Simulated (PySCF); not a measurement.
# One shape, several levels: singlet CaCl+

Wanted: a comparison of 6 runs (SVWN5/STO-3G, r2SCAN/STO-3G, MP2/STO-3G, BCCD(T)/STO-3G, QCISD(T)/STO-3G, FCI/STO-3G) of singlet CaCl+. The job is set up through a Python script.

The calculation is run with PySCF 2.14.0.

11 further runs of the same task are left out: 11 set aside as unsound or not needed.

## Step 1: The molecule

CaCl+: 2 atoms, total charge +1, spin state singlet. As SMILES of the parent species, `[Cl][Ca]`. The shape comes from GFN2-xTB, which is rough for such elements, and wasn't checked as a minimum. That shape belongs to the parent species and isn't relaxed for this state.

Bond lengths: Cl1–Ca2 2.364 Å.

## Step 2: A single-point energy at SVWN5/STO-3G (run 1)

Contents of input.py:

```python
from pyscf import gto, dft

mol = gto.M(
    atom='''
Cl     0.000000     0.000000     0.000000
Ca     0.000000     0.000000     4.468031
''',
    charge=1,
    verbose=3,
    unit='bohr',
    spin=0,
    max_memory=1860,
    basis='sto-3g',
)

mf = dft.RKS(mol)
mf.xc = 'svwn'
mf.conv_tol = 1e-10
mf.grids.level = 5
mf.kernel()
if not mf.converged:
    mf = mf.newton().run(mf.mo_coeff, mf.mo_occ)

e_tot = mf.e_tot
print(f'total energy: {e_tot:.8f} hartree')
```

The run is started by

```sh
$ OMP_NUM_THREADS=1 python input.py
```

The log of the run:

```text
converged SCF energy = -1122.31432292256
total energy: -1122.31432292 hartree
```

Run time: 1.8 s. Hardware: 1 thread of Intel Xeon Platinum 8259CL at 2.50GHz (Skylake/Cascade Lake), shared host; peak memory 0.14 GiB.

## Step 3: The energy at r2SCAN/STO-3G (run 2)

Contents of input.py:

```python
from pyscf import gto, dft

mol = gto.M(
    atom=[
    ('Cl', (0.000000, 0.000000, 0.000000)),
    ('Ca', (0.000000, 0.000000, 2.364380)),
],
    charge=1,
    verbose=3,
    spin=0,
    basis='sto-3g',
    max_memory=1860,
)

mf = dft.RKS(mol, xc='r2scan')
mf.conv_tol = 1e-10
mf.grids.level = 5
mf.kernel()
if not mf.converged:
    mf = mf.newton().run(mf.mo_coeff, mf.mo_occ)

energy = mf.e_tot
print(f'total energy: {energy:.8f} hartree')
```

The run is started by

```sh
$ OMP_NUM_THREADS=1 python input.py
```

The log of the run:

```text
converged SCF energy = -1125.71632793236
total energy: -1125.71632793 hartree
```

Run time: 3.3 s. Hardware: 1 thread of Intel Xeon Platinum 8259CL at 2.50GHz (Skylake/Cascade Lake), shared host; peak memory 0.19 GiB.

Runs 3 to 5 aren't shown in full; the table further down has their settings and results.

## Step 4: The energy at FCI/STO-3G (run 6)

Contents of run.py:

```python
from pyscf import gto, scf, mcscf
from pyscf import fci

mol = gto.M(
    atom=[
    ('Cl', (0.000000, 0.000000, 0.000000)),
    ('Ca', (0.000000, 0.000000, 2.364380)),
],
    basis='sto-3g',
    max_memory=1860,
    charge=1,
    verbose=3,
    spin=0,
)

mf = scf.RHF(mol)
mf.conv_tol = 1e-10
mf.kernel()
if not mf.converged:
    mf = mf.newton().run(mf.mo_coeff, mf.mo_occ)

cas = mcscf.CASCI(mf, mf.mo_coeff.shape[-1] - 10, (mol.nelec[0] - 10, mol.nelec[1] - 10))  # full CI above the frozen core
cas.fcisolver = fci.direct_spin0.FCI(mol)  # even spin states alone
cas.kernel()
print('<S^2> = %.4f' % cas.fcisolver.spin_square(cas.ci, cas.ncas, cas.nelecas)[0])
energy = cas.e_tot
print('Final energy', energy)
```

The run is started by

```sh
$ OMP_NUM_THREADS=1 python run.py
```

The log of the run:

```text
converged SCF energy = -1124.42725144199
CASCI E = -1124.44875075541  E(CI) = -66.1526006733552  S^2 = 0.0000000
<S^2> = 0.0000
Final energy -1124.4487507554131
```

Run time: 2.5 s. Hardware: 1 thread of Intel Xeon Platinum 8259CL at 2.50GHz (Skylake/Cascade Lake), shared host; peak memory 0.17 GiB.

## Step 5: The series

| run | level | integration grid | frozen core orbitals | energy (Eh) | HOMO energy (eV) | LUMO energy (eV) | HOMO–LUMO gap (eV) | wall time |
| --- | --- | --- | --- | --- | --- | --- | --- | --- |
| 1 | SVWN5/STO-3G | 5 | – | -1122.314323 | -9.98 | -8.32 | 1.66 | 1.8 s |
| 2 | r2SCAN/STO-3G | 5 | – | -1125.716328 | -9.78 | -7.56 | 2.23 | 3.3 s |
| 3 | MP2/STO-3G | – | 10 | -1124.443408 | -13.67 | -4.85 | 8.83 | 0.86 s |
| 4 | BCCD(T)/STO-3G | – | 10 | -1124.448494 | – | – | – | 1.4 s |
| 5 | QCISD(T)/STO-3G | – | 10 | -1124.449144 | -13.67 | -4.85 | 8.83 | 0.85 s |
| 6 | FCI/STO-3G | – | 10 | -1124.448751 | -13.67 | -4.85 | 8.83 | 2.5 s |

## Step 6: Results

| quantity | value |
| --- | --- |
| run 6: total energy | -1124.44875 Eh |
| run 6: HOMO energy (Hartree–Fock orbitals) | -13.67 eV |
| run 6: LUMO energy (Hartree–Fock orbitals) | -4.85 eV |
| run 6: HOMO–LUMO gap (Hartree–Fock orbitals) | 8.83 eV |
| run 6: correlation energy (10 core orbitals frozen) | -21.5 mEh |

In words: Against full CI in this basis: MP2 +5.3 mEh; BCCD(T) +0.3 mEh; QCISD(T) -0.4 mEh. Totals of different functionals can't be ranked against each other. In runs 1, 2, 3, 4, 5, 6 the basis is minimal, so the values are rough. All runs together took 11 s, the longest 3.3 s.
